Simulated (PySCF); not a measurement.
# The bond of BAt−, level by level

One job finds the state of BAt−, follows it along the bond with each method and fits the curves.

Program: PySCF 2.14.0. Level of theory: B aug-cc-pVDZ, At aug-cc-pVDZ-PP with ECP60, scalar-relativistic core potentials. These are calculated values, not measurements.

2 further runs of the same task are left out: 1 that didn't finish, 1 set aside as unsound or not needed.

### Step 1. The job

The job is set up so:

* atoms: B, At
* charge: -1
* basis: B aug-cc-pVDZ, At aug-cc-pVDZ-PP with ECP60
* Hamiltonian: scalar-relativistic core potentials
* basis functions: 55
* electrons treated: 31
* masses in u: 11.0093, 209.9871
* levels: PBE0, PBE, r²SCAN, M06, PBEsol, MN15, LC-ωPBE, HF, MP2, SCS-MP2
* grid: 80 radial by 434 angular points
* occupations: held fixed by the projection of orbital angular momentum
* dissociation limit: B + At−, each in its ground configuration
* starting distance in angstrom: 2.340
* values of 2S to try: 1, 3

Command:

```console
OMP_NUM_THREADS=1 python dia.py task.json out
```

After the search, every level is run at each distance in turn; below they are sorted by level.

### Step 2. First curve: PBE0

State followed: ²Π (doublet), unpaired electrons π ↑. The scan is laid around 2.514 Å.

Log of the SCF at 2.514 Å:

```text
******** <class 'pyscf.dft.uks_symm.SymAdaptedUKS'> ********
method = SymAdaptedUKS
initial guess = minao
damping factor = 0
level_shift factor = 0
DIIS = <class 'pyscf.scf.diis.CDIIS'>
diis_start_cycle = 1
diis_space = 10
diis_damp = 0
SCF conv_tol = 1e-09
SCF conv_tol_grad = None
SCF max_cycles = 60
direct_scf = False
max_memory 909 MB (current use 304 MB)
number electrons alpha = 16  beta = 15
XC library pyscf.dft.libxc version 7.0.0
    S. Lehtola, C. Steigemann, M. J.T. Oliveira, and M. A.L. Marques.,  SoftwareX 7, 1–5 (2018)
XC functionals = PBE0
    C. Adamo and V. Barone.,  J. Chem. Phys. 110, 6158 (1999)
    M. Ernzerhof and G. E. Scuseria.,  J. Chem. Phys. 110, 5029 (1999)
small_rho_cutoff = 0
Overwritten attributes  get_occ get_hcore get_k get_j get_jk  of <class 'pyscf.dft.uks_symm.SymAdaptedUKS'>
<class 'pyscf.dft.uks_symm.SymAdaptedUKS'> does not have attributes  refdm
Set gradient conv threshold to 3.16228e-05
init E= -287.24644348051
cycle= 1 E= -287.244852783634  delta_E= 0.00159  |g|= 0.00379  |ddm|= 0.0186
cycle= 2 E= -287.244834431194  delta_E= 1.84e-05  |g|= 0.00592  |ddm|= 0.0265
cycle= 3 E= -287.244869916995  delta_E= -3.55e-05  |g|= 0.000484  |ddm|= 0.0147
cycle= 4 E= -287.244870112094  delta_E= -1.95e-07  |g|= 9.58e-05  |ddm|= 0.00115
cycle= 5 E= -287.244870121933  delta_E= -9.84e-09  |g|= 2.86e-05  |ddm|= 0.000349
cycle= 6 E= -287.244870123673  delta_E= -1.74e-09  |g|= 5.07e-06  |ddm|= 0.000203
cycle= 7 E= -287.244870123783  delta_E= -1.11e-10  |g|= 1.67e-06  |ddm|= 5.6e-05
Extra cycle  E= -287.244870123789  delta_E= -5.74e-12  |g|= 1.49e-06  |ddm|= 1.01e-05
converged SCF energy = -287.244870123789  <S^2> = 0.75596346  2S+1 = 2.0059546
```

The curve and what changes along it:

```
 R (Å)  E (eV)  μ (D)  Mulliken charge of B (e)  Mayer bond order  ⟨S²⟩  HOMO (eV)  LUMO (eV)
2.1620  0.3640   7.13                     -1.13              0.52  0.76       1.26       3.20
2.2626  0.1540   6.79                     -1.01              0.53  0.76       1.11       3.15
2.3632  0.0445   6.44                     -0.89              0.54  0.76       0.96       3.05
2.4386  0.0082   6.16                     -0.81              0.55  0.76       0.84       2.98
2.5140  0.0000   5.90                     -0.74              0.56  0.76       0.72       2.90
2.5894  0.0124   5.63                     -0.67              0.56  0.76       0.60       2.83
2.6900  0.0512   5.29                     -0.59              0.55  0.76       0.43       2.72
2.8157  0.1221   4.88                     -0.50              0.53  0.76       0.23       2.58
2.9665  0.2231   4.42                     -0.41              0.49  0.76      -0.02       2.41
3.1676  0.3624   3.85                     -0.31              0.44  0.76      -0.33       2.18
```

Constants from the curve: Re = 2.503 Å, ωe = 313 cm⁻¹, ωexe = 2.85 cm⁻¹, αe = 0.00315 cm⁻¹, Be = 0.2573 cm⁻¹, De = 1.12 eV, μ = 5.94 D.

Orbitals nearest the gap at 2.514 Å:

```
spin  orbital  ε (eV)  filled                        made of
   β        σ  -15.51     yes                      At s 96 %
   α        σ   -6.17     yes            B s 77 %, At p 22 %
   β        σ   -5.36     yes            B s 64 %, At p 33 %
   α        π   -2.46     yes             At p 91 %, B p 9 %
   α        π   -2.42     yes                      At p 96 %
   β        π   -2.40     yes                      At p 96 %
   β        π   -2.24     yes                      At p 98 %
   α        σ   -1.77     yes  At p 50 %, B s 30 %, B p 20 %
   β        σ   -1.41     yes  B s 41 %, At p 41 %, B p 18 %
   α        π    0.72     yes                       B p 92 %
   α        π    2.90      no                      B p 101 %
   β        π    3.15      no                      B p 102 %
   α        σ    3.19      no        diffuse, shares unclear
   β        σ    3.28      no        diffuse, shares unclear
```

Polarisability there: 152.9 bohr³ along the bond, 87.5 across it.

### Step 3. Orbitals, density and potential

The fields below are evaluated on a grid from the run's orbitals.

Frontier orbitals at PBE0 (alpha spin), with the share of their density that lies nearest to each atom:

| orbital | energy (eV) | lies on |
| --- | --- | --- |
| HOMO | 0.72 | B1 87 %; At2 13 % |
| LUMO | 2.90 | B1 90 %; At2 10 % |

ELF in a plane through or near 2 of the atoms.

Ten even steps from '0' (0.00) to '9' (0.92):
```
0000000000000012233222100000
0000000000000023455443211000
0000000000000135666655432100
0001122221000146777766543100
0001234332100246777777643210
0013566654211357777777654310
0135788876432466544567765321
0246899973344565345445765421
0257999921036663577744665421
1258999809727653740754566431
1258999809727653740754566431
0257999921036663577744665421
0246899973344565345445765421
0135788876432466544567765321
0013566654211357777777654310
0001234332100246777777643210
0001122221000146777766543100
0000000000000135666655432100
0000000000000023455443211000
0000000000000012233222100000
```
The map spans 7.7 Å across and 5.2 Å up, centred on the molecule. Atoms in the plane (x, y in Å): B1 (-1.3, 0.0), At2 (1.3, 0.0).

On the surface of density 0.002 e/bohr³ the electrostatic potential runs from -5.47 V near B1 to -4.08 V near At2.

The spin density lies nearest to B1 93 %; At2 7 %.

Core electrons inside the core potentials are missing from the density.

### Step 4. Excited determinants

State 2: ²Σ⁺ (doublet), unpaired electrons σ ↑, an excited solution.

The SCF at the reference distance, 2.514 Å, printed:

```text
[... 13 set-up lines left out, the same as in an earlier log ...]
max_memory 909 MB (current use 322 MB)
[... 8 set-up lines left out, the same as in an earlier log ...]
init E= -287.197651938299
cycle= 1 E= -287.196444680149  delta_E= 0.00121  |g|= 0.00404  |ddm|= 0.185
cycle= 2 E= -287.196404838134  delta_E= 3.98e-05  |g|= 0.00783  |ddm|= 0.0935
cycle= 3 E= -287.196464843512  delta_E= -6e-05  |g|= 0.000522  |ddm|= 0.0281
cycle= 4 E= -287.196465499425  delta_E= -6.56e-07  |g|= 0.000431  |ddm|= 0.0336
cycle= 5 E= -287.196465874272  delta_E= -3.75e-07  |g|= 0.00016  |ddm|= 0.0191
cycle= 6 E= -287.196465995641  delta_E= -1.21e-07  |g|= 3.03e-05  |ddm|= 0.0208
cycle= 7 E= -287.196465999302  delta_E= -3.66e-09  |g|= 8.26e-06  |ddm|= 0.00275
cycle= 8 E= -287.196465999512  delta_E= -2.1e-10  |g|= 3.12e-06  |ddm|= 0.000223
Extra cycle  E= -287.196465999541  delta_E= -2.86e-11  |g|= 2.19e-06  |ddm|= 9.31e-05
converged SCF energy = -287.196465999541  <S^2> = 0.75539782  2S+1 = 2.0053906
```

Re = 3.562 Å, ωe = 72.4 cm⁻¹, Be = 0.1270 cm⁻¹, μ = 1.76 D. Its minimum lies 1.09 eV above that of the lowest state.

Energy (eV) from the lowest point of the lowest state:

| R (Å) | lowest | state 2 |
| --- | --- | --- |
| 2.162 | 0.364 | 1.441 |
| 2.263 | 0.154 | 1.366 |
| 2.363 | 0.044 | 1.343 |
| 2.439 | 0.008 | 1.333 |
| 2.514 | 0.000 | 1.317 |
| 2.589 | 0.012 | 1.294 |
| 2.690 | 0.051 | 1.256 |
| 2.816 | 0.122 | 1.207 |
| 2.966 | 0.223 | 1.158 |
| 3.168 | 0.362 | 1.116 |

### Step 5. PBE

Output of the SCF at 2.514 Å:

```text
[... 17 set-up lines left out, the same as in an earlier log ...]
XC functionals = PBE
    J. P. Perdew, K. Burke, and M. Ernzerhof.,  Phys. Rev. Lett. 77, 3865 (1996)
    J. P. Perdew, K. Burke, and M. Ernzerhof.,  Phys. Rev. Lett. 78, 1396 (1997)
    J. P. Perdew, K. Burke, and M. Ernzerhof.,  Phys. Rev. Lett. 77, 3865 (1996)
    J. P. Perdew, K. Burke, and M. Ernzerhof.,  Phys. Rev. Lett. 78, 1396 (1997)
[... 2 set-up lines left out, the same as in an earlier log ...]
init E= -287.252407770976
cycle= 1 E= -287.253496807811  delta_E= -0.00109  |g|= 0.0239  |ddm|= 0.238
cycle= 2 E= -287.250679657156  delta_E= 0.00282  |g|= 0.0579  |ddm|= 0.194
cycle= 3 E= -287.254024443473  delta_E= -0.00334  |g|= 0.00535  |ddm|= 0.145
cycle= 4 E= -287.254055420554  delta_E= -3.1e-05  |g|= 0.00096  |ddm|= 0.0221
cycle= 5 E= -287.254056279143  delta_E= -8.59e-07  |g|= 0.000283  |ddm|= 0.00252
cycle= 6 E= -287.254056380551  delta_E= -1.01e-07  |g|= 0.000111  |ddm|= 0.00115
cycle= 7 E= -287.254056399196  delta_E= -1.86e-08  |g|= 2.09e-05  |ddm|= 0.000461
cycle= 8 E= -287.254056399962  delta_E= -7.67e-10  |g|= 8.06e-06  |ddm|= 0.000125
Extra cycle  E= -287.254056399952  delta_E= 1.09e-11  |g|= 1.03e-05  |ddm|= 6.58e-05
converged SCF energy = -287.254056399952  <S^2> = 0.75429632  2S+1 = 2.0042917
```

Re = 2.492 Å, ωe = 323 cm⁻¹, ωexe = 2.75 cm⁻¹, αe = 0.00301 cm⁻¹, Be = 0.2595 cm⁻¹, De = 1.32 eV, μ = 6.34 D.

### Step 6. r²SCAN

Output of the SCF at 2.514 Å:

```text
[... 17 set-up lines left out, the same as in an earlier log ...]
XC functionals = R2SCAN
    J. W. Furness, A. D. Kaplan, J. Ning, J. P. Perdew, and J. Sun.,  J. Phys. Chem. Lett. 11, 8208-8215 (2020)
    J. W. Furness, A. D. Kaplan, J. Ning, J. P. Perdew, and J. Sun.,  J. Phys. Chem. Lett. 11, 9248-9248 (2020)
    J. W. Furness, A. D. Kaplan, J. Ning, J. P. Perdew, and J. Sun.,  J. Phys. Chem. Lett. 11, 8208-8215 (2020)
    J. W. Furness, A. D. Kaplan, J. Ning, J. P. Perdew, and J. Sun.,  J. Phys. Chem. Lett. 11, 9248-9248 (2020)
[... 2 set-up lines left out, the same as in an earlier log ...]
init E= -287.37327398473
cycle= 1 E= -287.373662622764  delta_E= -0.000389  |g|= 0.00936  |ddm|= 0.101
cycle= 2 E= -287.373497688379  delta_E= 0.000165  |g|= 0.016  |ddm|= 0.0593
cycle= 3 E= -287.373724716855  delta_E= -0.000227  |g|= 0.00271  |ddm|= 0.0418
cycle= 4 E= -287.373732373529  delta_E= -7.66e-06  |g|= 0.000527  |ddm|= 0.00763
cycle= 5 E= -287.373732757923  delta_E= -3.84e-07  |g|= 0.000183  |ddm|= 0.00287
cycle= 6 E= -287.373732806632  delta_E= -4.87e-08  |g|= 3.62e-05  |ddm|= 0.000756
cycle= 7 E= -287.373732810659  delta_E= -4.03e-09  |g|= 1.15e-05  |ddm|= 0.000276
cycle= 8 E= -287.373732811163  delta_E= -5.03e-10  |g|= 4.15e-06  |ddm|= 0.000106
Extra cycle  E= -287.3737328112  delta_E= -3.75e-11  |g|= 4.37e-06  |ddm|= 2.75e-05
converged SCF energy = -287.3737328112  <S^2> = 0.75872511  2S+1 = 2.0087062
```

Re = 2.516 Å, ωe = 309 cm⁻¹, ωexe = 2.67 cm⁻¹, αe = 0.00305 cm⁻¹, Be = 0.2545 cm⁻¹, De = 1.18 eV, μ = 6.06 D.

### Step 7. M06

Log of the SCF at 2.514 Å:

```text
[... 13 set-up lines left out, the same as in an earlier log ...]
max_memory 909 MB (current use 323 MB)
[... 3 set-up lines left out, the same as in an earlier log ...]
XC functionals = M06
    Y. Zhao and D. G. Truhlar.,  Theor. Chem. Acc. 120, 215 (2008)
    Y. Zhao and D. G. Truhlar.,  Theor. Chem. Acc. 120, 215 (2008)
[... 2 set-up lines left out, the same as in an earlier log ...]
init E= -287.247936403458
cycle= 1 E= -287.251719609757  delta_E= -0.00378  |g|= 0.0358  |ddm|= 0.386
cycle= 2 E= -287.250800929367  delta_E= 0.000919  |g|= 0.0497  |ddm|= 0.233
cycle= 3 E= -287.252862609718  delta_E= -0.00206  |g|= 0.00618  |ddm|= 0.127
cycle= 4 E= -287.252899451059  delta_E= -3.68e-05  |g|= 0.00337  |ddm|= 0.0268
cycle= 5 E= -287.252914387376  delta_E= -1.49e-05  |g|= 0.000778  |ddm|= 0.0103
cycle= 6 E= -287.252917306789  delta_E= -2.92e-06  |g|= 0.000193  |ddm|= 0.00821
cycle= 7 E= -287.252917439082  delta_E= -1.32e-07  |g|= 6.5e-05  |ddm|= 0.00198
cycle= 8 E= -287.252917447351  delta_E= -8.27e-09  |g|= 9.85e-06  |ddm|= 0.000431
cycle= 9 E= -287.252917447609  delta_E= -2.58e-10  |g|= 4.27e-06  |ddm|= 8.48e-05
Extra cycle  E= -287.25291744761  delta_E= -9.09e-13  |g|= 5.41e-06  |ddm|= 2.65e-05
converged SCF energy = -287.25291744761  <S^2> = 0.75574788  2S+1 = 2.0057396
```

Re = 2.512 Å, ωe = 291.4 cm⁻¹, ωexe = 3.95 cm⁻¹, αe = 0.00391 cm⁻¹, Be = 0.2553 cm⁻¹, De = 1.00 eV, μ = 5.97 D.

### Step 8. PBEsol

Output of the SCF at 2.514 Å:

```text
[... 17 set-up lines left out, the same as in an earlier log ...]
XC functionals = PBEsol
    J. P. Perdew, A. Ruzsinszky, G. I. Csonka, O. A. Vydrov, G. E. Scuseria, L. A. Constantin, X. Zhou, and K. Burke.,  Phys. Rev. Lett. 100, 136406 (2008)
    J. P. Perdew, A. Ruzsinszky, G. I. Csonka, O. A. Vydrov, G. E. Scuseria, L. A. Constantin, X. Zhou, and K. Burke.,  Phys. Rev. Lett. 100, 136406 (2008)
[... 2 set-up lines left out, the same as in an earlier log ...]
init E= -286.880898591293
cycle= 1 E= -286.882616829767  delta_E= -0.00172  |g|= 0.0214  |ddm|= 0.229
cycle= 2 E= -286.881889389681  delta_E= 0.000727  |g|= 0.0355  |ddm|= 0.136
cycle= 3 E= -286.882800396564  delta_E= -0.000911  |g|= 0.0105  |ddm|= 0.0985
cycle= 4 E= -286.88292898113  delta_E= -0.000129  |g|= 0.00124  |ddm|= 0.0336
cycle= 5 E= -286.882930339601  delta_E= -1.36e-06  |g|= 0.000482  |ddm|= 0.00372
cycle= 6 E= -286.882930656741  delta_E= -3.17e-07  |g|= 5.27e-05  |ddm|= 0.00171
cycle= 7 E= -286.882930663807  delta_E= -7.07e-09  |g|= 1.72e-05  |ddm|= 0.000356
cycle= 8 E= -286.88293066438  delta_E= -5.74e-10  |g|= 6.48e-06  |ddm|= 0.000104
Extra cycle  E= -286.882930664333  delta_E= 4.69e-11  |g|= 1.02e-05  |ddm|= 4.55e-05
converged SCF energy = -286.882930664333  <S^2> = 0.75394167  2S+1 = 2.0039378
```

Re = 2.461 Å, ωe = 341 cm⁻¹, ωexe = 2.68 cm⁻¹, αe = 0.00292 cm⁻¹, Be = 0.2661 cm⁻¹, De = 1.47 eV, μ = 6.46 D. 6.1 s of CPU time for 12 points, integrals apart.

### Step 9. MN15 (hybrid meta-GGA)

Output of the SCF at 2.514 Å:

```text
[... 17 set-up lines left out, the same as in an earlier log ...]
XC functionals = MN15
    H. S. Yu, X. He, S. L. Li, and D. G. Truhlar.,  Chem. Sci. 7, 5032-5051 (2016)
    H. S. Yu, X. He, S. L. Li, and D. G. Truhlar.,  Chem. Sci. 7, 5032-5051 (2016)
[... 2 set-up lines left out, the same as in an earlier log ...]
init E= -286.685694011282
cycle= 1 E= -286.694532751756  delta_E= -0.00884  |g|= 0.0313  |ddm|= 0.529
cycle= 2 E= -286.694897613453  delta_E= -0.000365  |g|= 0.0172  |ddm|= 0.149
cycle= 3 E= -286.695080035586  delta_E= -0.000182  |g|= 0.00486  |ddm|= 0.0574
cycle= 4 E= -286.695105077364  delta_E= -2.5e-05  |g|= 0.00187  |ddm|= 0.017
cycle= 5 E= -286.69511110554  delta_E= -6.03e-06  |g|= 0.000953  |ddm|= 0.0109
cycle= 6 E= -286.695112681479  delta_E= -1.58e-06  |g|= 0.000205  |ddm|= 0.00473
cycle= 7 E= -286.695112838431  delta_E= -1.57e-07  |g|= 6.39e-05  |ddm|= 0.00176
cycle= 8 E= -286.695112852264  delta_E= -1.38e-08  |g|= 1.56e-05  |ddm|= 0.000596
cycle= 9 E= -286.695112852835  delta_E= -5.71e-10  |g|= 3.18e-06  |ddm|= 0.000132
Extra cycle  E= -286.695112852871  delta_E= -3.63e-11  |g|= 1.52e-06  |ddm|= 2.46e-05
converged SCF energy = -286.695112852871  <S^2> = 0.75730261  2S+1 = 2.0072893
```

Re = 2.521 Å, ωe = 280.1 cm⁻¹, ωexe = 3.11 cm⁻¹, αe = 0.00378 cm⁻¹, Be = 0.2535 cm⁻¹, De = 1.02 eV, μ = 5.91 D.

### Step 10. LC-ωPBE (range-separated hybrid)

The SCF at the reference distance, 2.514 Å, printed:

```text
[... 13 set-up lines left out, the same as in an earlier log ...]
max_memory 909 MB (current use 324 MB)
[... 3 set-up lines left out, the same as in an earlier log ...]
XC functionals = LC_WPBE
    O. A. Vydrov and G. E. Scuseria.,  J. Chem. Phys. 125, 234109 (2006)
[... 2 set-up lines left out, the same as in an earlier log ...]
init E= -287.278767151708
cycle= 1 E= -287.281784046376  delta_E= -0.00302  |g|= 0.0128  |ddm|= 0.167
cycle= 2 E= -287.282126494151  delta_E= -0.000342  |g|= 0.00516  |ddm|= 0.0536
cycle= 3 E= -287.282198355287  delta_E= -7.19e-05  |g|= 0.00293  |ddm|= 0.0287
cycle= 4 E= -287.282216717605  delta_E= -1.84e-05  |g|= 0.00096  |ddm|= 0.0144
cycle= 5 E= -287.282221611798  delta_E= -4.89e-06  |g|= 0.000325  |ddm|= 0.00932
cycle= 6 E= -287.282222128184  delta_E= -5.16e-07  |g|= 0.000144  |ddm|= 0.0029
cycle= 7 E= -287.282222242377  delta_E= -1.14e-07  |g|= 8.16e-05  |ddm|= 0.00111
cycle= 8 E= -287.282222282922  delta_E= -4.05e-08  |g|= 4.96e-05  |ddm|= 0.000615
cycle= 9 E= -287.282222302609  delta_E= -1.97e-08  |g|= 2.08e-05  |ddm|= 0.000576
cycle= 10 E= -287.282222317612  delta_E= -1.5e-08  |g|= 4.46e-06  |ddm|= 0.000297
cycle= 11 E= -287.282222317718  delta_E= -1.06e-10  |g|= 8.1e-07  |ddm|= 5.06e-05
Extra cycle  E= -287.28222231772  delta_E= -1.93e-12  |g|= 4.36e-07  |ddm|= 3.33e-06
converged SCF energy = -287.28222231772  <S^2> = 0.75801118  2S+1 = 2.0079952
```

Re = 2.496 Å, ωe = 305 cm⁻¹, ωexe = 3.22 cm⁻¹, αe = 0.00349 cm⁻¹, Be = 0.2587 cm⁻¹, De = 0.90 eV, μ = 5.75 D.

### Step 11. UHF (mean field)

Output of the SCF at 2.514 Å:

```text
******** <class 'pyscf.scf.uhf_symm.SymAdaptedUHF'> ********
method = SymAdaptedUHF
[... 13 set-up lines left out, the same as in an earlier log ...]
Overwritten attributes  get_occ get_hcore get_k get_j get_jk  of <class 'pyscf.scf.uhf_symm.SymAdaptedUHF'>
<class 'pyscf.scf.uhf_symm.SymAdaptedUHF'> does not have attributes  refdm
[... 1 set-up line left out, the same as in an earlier log ...]
init E= -285.962876568618
cycle= 1 E= -285.972083091132  delta_E= -0.00921  |g|= 0.027  |ddm|= 0.331
cycle= 2 E= -285.973169011885  delta_E= -0.00109  |g|= 0.0109  |ddm|= 0.0993
cycle= 3 E= -285.97344904759  delta_E= -0.00028  |g|= 0.00588  |ddm|= 0.0446
cycle= 4 E= -285.973555956626  delta_E= -0.000107  |g|= 0.00307  |ddm|= 0.0317
cycle= 5 E= -285.973604100841  delta_E= -4.81e-05  |g|= 0.00156  |ddm|= 0.0272
cycle= 6 E= -285.973617176754  delta_E= -1.31e-05  |g|= 0.000872  |ddm|= 0.0149
cycle= 7 E= -285.973621663155  delta_E= -4.49e-06  |g|= 0.000544  |ddm|= 0.00761
cycle= 8 E= -285.973624095305  delta_E= -2.43e-06  |g|= 0.000297  |ddm|= 0.00594
cycle= 9 E= -285.973624929092  delta_E= -8.34e-07  |g|= 9.62e-05  |ddm|= 0.00471
cycle= 10 E= -285.97362498916  delta_E= -6.01e-08  |g|= 2.12e-05  |ddm|= 0.0015
cycle= 11 E= -285.973624990825  delta_E= -1.66e-09  |g|= 4.49e-06  |ddm|= 0.000215
cycle= 12 E= -285.973624990887  delta_E= -6.24e-11  |g|= 1.48e-06  |ddm|= 3.25e-05
Extra cycle  E= -285.973624990893  delta_E= -6.03e-12  |g|= 8.14e-07  |ddm|= 4.85e-06
converged SCF energy = -285.973624990893  <S^2> = 0.77103762  2S+1 = 2.0209281
```

Re = 2.881 Å, ωe = 145.5 cm⁻¹, ωexe = 3.08 cm⁻¹, αe = 0.00489 cm⁻¹, Be = 0.1941 cm⁻¹, De = 0.294 eV, μ = 3.42 D. 2.6 s of CPU time for 12 points, integrals apart.

### Step 12. Correlated methods on the Hartree–Fock reference

Reference: UHF; core orbitals frozen: 5.

Correlation energy (eV) along the bond:

| R (Å) | MP2 | SCS-MP2 |
| --- | --- | --- |
| 2.162 | -5.225 | -4.932 |
| 2.263 | -5.159 | -4.878 |
| 2.363 | -5.094 | -4.825 |
| 2.439 | -5.046 | -4.786 |
| 2.514 | -4.998 | -4.747 |
| 2.589 | -4.953 | -4.710 |
| 2.690 | -4.894 | -4.662 |
| 2.816 | -4.827 | -4.607 |
| 2.966 | -4.756 | -4.550 |
| 3.168 | -4.678 | -4.487 |

UHF-MP2: Re = 2.538 Å, ωe = 279.5 cm⁻¹, ωexe = 3.74 cm⁻¹, αe = 0.00394 cm⁻¹, Be = 0.2501 cm⁻¹, De = 0.77 eV.

UHF-SCS-MP2: Re = 2.578 Å, ωe = 256.9 cm⁻¹, ωexe = 3.80 cm⁻¹, αe = 0.00417 cm⁻¹, Be = 0.2424 cm⁻¹, De = 0.66 eV.

### Step 13. The curves together

Energy (eV) from each level's lowest point:

```csv
R (Å),UHF,UHF-MP2,UHF-SCS-MP2,PBE,PBEsol,r²SCAN,PBE0,M06,MN15,LC-ωPBE
2.162,0.718,0.396,0.443,0.353,0.307,0.389,0.364,0.357,0.349,0.337
2.263,0.434,0.178,0.213,0.145,0.115,0.170,0.154,0.152,0.152,0.139
2.363,0.251,0.060,0.083,0.039,0.023,0.053,0.044,0.046,0.048,0.038
2.439,0.159,0.017,0.031,0.005,0.000,0.012,0.008,0.010,0.012,0.006
2.514,0.095,0.000,0.006,0.000,0.005,0.000,0.000,0.000,0.000,0.000
2.589,0.052,0.003,0.000,0.016,0.030,0.009,0.012,0.009,0.006,0.013
2.690,0.018,0.027,0.013,0.060,0.086,0.044,0.051,0.039,0.034,0.051
2.816,0.000,0.076,0.050,0.137,0.178,0.112,0.122,0.095,0.087,0.117
2.966,0.001,0.147,0.108,0.247,0.303,0.211,0.223,0.171,0.165,0.209
3.168,0.021,0.245,0.191,0.398,0.472,0.352,0.362,0.275,0.276,0.333
```

The whole job (state search and all levels along the bond) took 2.7 min on 1 thread of Arm Neoverse V1 (shared host), peak memory 0.74 GiB.

### Step 14. Constants by level of theory

Lowest PBE0 solution found, without spin–orbit coupling: ²Π (doublet), unpaired electrons π ↑. State 2 has its PBE0 minimum 1.09 eV higher. The other levels ran on the lowest alone.

```csv
level,Re (Å),ωe (cm⁻¹),De (eV),μ (D)
UHF,2.881,145.5,0.294,3.42
UHF-MP2,2.538,279.5,0.77,n/a
UHF-SCS-MP2,2.578,256.9,0.66,n/a
PBE,2.492,323,1.32,6.34
PBEsol,2.461,341,1.47,6.46
r²SCAN,2.516,309,1.18,6.06
PBE0,2.503,313,1.12,5.94
M06,2.512,291.4,1.00,5.97
MN15,2.521,280.1,1.02,5.91
LC-ωPBE,2.496,305,0.90,5.75
```

De is counted to B + At− in their ground configurations. A positive dipole points from B to At; in an ion it is taken about the centre of mass and does not tell which atom is negative.

Time per point (s) on 1 thread of Arm Neoverse V1, shared host (CPU time, shared integrals of 0.19 s apart; correlated levels include their reference); the times are rough: UHF 0.22, UHF-MP2 0.38, UHF-SCS-MP2 0.38, PBE 0.75, PBEsol 0.51, r²SCAN 1.1, PBE0 1.4, M06 1.2, MN15 1.3, LC-ωPBE 1.

**Reading.** The methods spread over 0.420 Å in bond length, from PBEsol to UHF. Of the levels with a De here, UHF gives the least (0.294 eV) and PBEsol the most (1.47 eV).

Correlated steps freeze 5 core orbitals. With some functionals the highest level of the anion is positive, from self-interaction error or because the anion is truly unbound there; the finite basis then holds the extra electron, and no neutral molecule was run to test the binding. With spin–orbit coupling the term label itself may not hold.
